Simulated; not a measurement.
# H4S2Sn: ladder of basis sets

How does the energy of H4S2Sn converge with the basis? A script is to give a ladder of basis sets; the system is H4S2Sn.

All numbers are computed with an electronic-structure code, driven from Python. The levels of theory stand in the script.

### 1 The structure

Bond lengths: S1–Sn2 2.400 Å, Sn2–S3 2.387 Å, S1–H4 1.444 Å, Sn2–H5 1.762 Å, Sn2–H6 1.759 Å, S3–H7 1.407 Å. Angles: S1–Sn2–S3 107.5°, S1–Sn2–H5 109.5°, S1–Sn2–H6 111.0°, S3–Sn2–H5 109.6°, S3–Sn2–H6 109.8°, H5–Sn2–H6 109.4°, Sn2–S1–H4 88.8°, Sn2–S3–H7 94.0°.

No structure file is read: the coordinates are typed or built in the script.

### 2 The code

basis_h4s2sn.py

```python
# -*- coding: utf-8 -*-
'''How the energy of H4S2Sn converges with the basis.'''

import dft as az

GEOMETRY = '''
S    -1.53390   -1.02680   -0.84500
Sn    0.03430    0.42780    0.24340
S     1.68360   -0.94570    1.28780
H    -2.24370    0.14020   -1.31250
H     0.80180    1.46570   -0.95580
H    -0.76570    1.42320    1.45350
H     2.08480   -1.55250    0.08300
'''

mol = az.Crystal.molecule()
for line in GEOMETRY.strip().splitlines():
    symbol, *xyz = line.split()
    mol = mol.atom(symbol, [float(v) for v in xyz])

setup = mol.calculation().functional('pbe0')

energies = {}
for basis in ['def2-SVP', 'def2-SVPD', 'def2-TZVP', 'def2-TZVPP']:
    r = setup.basis(gaussian=basis).run(threads=1, backend='cpu').report
    size = r['n_frozen'] + r['n_occupied'][0] + r['n_virtual'][0]
    energies[basis] = (r['reference_energy_ev'] / 27.211386246, r['free_energy_ev'] / 27.211386246)
    print(f'{basis:14s} {size:4d} orbitals  reference {energies[basis][0]:14.6f} Ha  total {energies[basis][1]:14.6f} Ha')

last = energies['def2-TZVPP'][1]
for basis, (_, total) in energies.items():
    print(f'{basis:14s} lies {27.211386 * (total - last):9.4f} eV above def2-TZVPP')
```

### 3 What the engine is handed

The package turns the script's settings into the engine's input (first run):

```yaml
crystal:
  periodic: [false, false, false]
  atoms:
    - { symbol: S, position_ang: [-1.5339, -1.0268, -0.845] }
    - { symbol: Sn, position_ang: [0.0343, 0.4278, 0.2434] }
    - { symbol: S, position_ang: [1.6836, -0.9457, 1.2878] }
    - { symbol: H, position_ang: [-2.2437, 0.1402, -1.3125] }
    - { symbol: H, position_ang: [0.8018, 1.4657, -0.9558] }
    - { symbol: H, position_ang: [-0.7657, 1.4232, 1.4535] }
    - { symbol: H, position_ang: [2.0848, -1.5525, 0.083] }
basis:
  gaussian:
    orbitals: def2-SVP
hamiltonian:
  xc: pbe0
```

### 4 Running it

Run with:

```sh
python basis_h4s2sn.py
```

Standard output:

```text
def2-SVP         82 orbitals  reference   -1012.583288 Ha  total   -1012.583288 Ha
def2-SVPD       118 orbitals  reference   -1012.597435 Ha  total   -1012.597435 Ha
def2-TZVP       148 orbitals  reference   -1012.871123 Ha  total   -1012.871123 Ha
def2-TZVPP      190 orbitals  reference   -1012.872770 Ha  total   -1012.872770 Ha
def2-SVP       lies    7.8772 eV above def2-TZVPP
def2-SVPD      lies    7.4922 eV above def2-TZVPP
def2-TZVP      lies    0.0448 eV above def2-TZVPP
def2-TZVPP     lies    0.0000 eV above def2-TZVPP
```

It took 29 s on 1 thread of Arm Neoverse N1, shared host; peak memory 0.41 GiB.

### 5 What changed from run to run

The engine's inputs for the other runs:

Run 2, against run 1:

```diff
@@ -13 +13 @@
-    orbitals: def2-SVP
+    orbitals: def2-SVPD
```

Run 3, against run 1:

```diff
@@ -13 +13 @@
-    orbitals: def2-SVP
+    orbitals: def2-TZVP
```

Run 4, against run 1:

```diff
@@ -13 +13 @@
-    orbitals: def2-SVP
+    orbitals: def2-TZVPP
```

### 6 Run by run

From the records of these 4 runs:

| run | basis | energy (eV) | SCF cycles | CPU time (s) |
| --- | --- | --- | --- | --- |
| 1 | def2-SVP | -27553.7950 | 16 | 4.3 |
| 2 | def2-SVPD | -27554.1799 | 16 | 6.9 |
| 3 | def2-TZVP | -27561.6273 | 16 | 7.3 |
| 4 | def2-TZVPP | -27561.6722 | 16 | 9.8 |

### 7 Summary of results

```
                           quantity                      value
                      runs compared                          4
change of the total from set to set  -0.385, -7.447, -0.045 eV
```

In words: Against def2-SVP: def2-SVPD -14.1 mHa, def2-TZVP -287.8 mHa and def2-TZVPP -289.5 mHa. The last step alone is -1.65 mHa (these two sets differ little on atoms other than hydrogen). From the first set to the last the time grows from 4.3 to 9.8 s. Caveats:
- The drop along the ladder measures the basis error, and is no property of the molecule.
- The geometry is a force-field or estimated start, not a minimum of this method, and the last set is no limit. Much of the fall in a total is atomic energy, which cancels in bond and reaction energies.
- def2 sets replace the cores of elements past krypton by effective core potentials.
